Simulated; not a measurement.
# ZnPb2: the cost of one run

Program: an electronic-structure code. Level of theory: DFT PBE, scalar-relativistic, plane waves, PAW. These are calculated values, not measurements.

1 further run of the same task is left out (set aside as unsound or not needed).

### 1 The system as given

Symmetry: I4/mmm, No. 139, tetragonal system. Conventional cell: a = 3.293 Å, b = 3.293 Å, c = 11.348 Å, α = 90.00°, β = 90.00°, γ = 90.00°. Around Zr (site symmetry 4mm) lie 4 Zn at 2.93 Å and 8 Zr at 3.15 to 3.29 Å. Around Zn (site symmetry 4/mmm) lie 8 Zr at 2.93 Å and 4 Zn at 3.29 Å.

Coordinates:

```
CELL_PARAMETERS angstrom
-1.64673 1.64673 5.67423
1.64673 -1.64673 5.67423
1.64673 1.64673 -5.67423
ATOMIC_POSITIONS crystal
Zr 0.65669 0.65669 0.00000
Zr 0.34331 0.34331 0.00000
Zn 0.00000 0.00000 0.00000
```

It goes back to an entry of the Materials Project, which need not be the stable form.

It is the result of an earlier relaxation at this level (volume 20.52 Å³/atom; gap on the mesh: none (metal)).

### 2 The substitution Zr → Pb

ZnPb2 starts from the relaxed positions of Zr2Zn, with all lengths scaled by 0.914, a guess from tabulated radii.

### 3 Quick check of gap, pressure and forces (ZnPb2)

Contents of input.yaml:

```yaml
crystal:
  lattice:
    - [-1.5054987102, 1.5054987102, 5.1875724968]
    - [1.5054987102, -1.5054987102, 5.1875724968]
    - [1.5054987102, 1.5054987102, -5.1875724968]
  atoms:
    - { symbol: Pb, position: [0.6566899339, 0.6566899339, 0.0] }
    - { symbol: Pb, position: [0.3433100661, 0.3433100661, 0.0] }
    - { symbol: Zn, position: [0.0, 0.0, 0.0] }
basis:
  ecutwfc: 420
kpoints:
  mp_grid: { grid: [8, 8, 8] }
hamiltonian:
  xc: pbe
scf:
  occupations: { method: gaussian, width: 0.1 }
output:
  forces: true
  stress: true
  eigenvalues: true
```

What time and memory should one allow on 1 thread of an x86-64 CPU, shared host?

About 2.3 s, with a peak of 0.42 GiB.
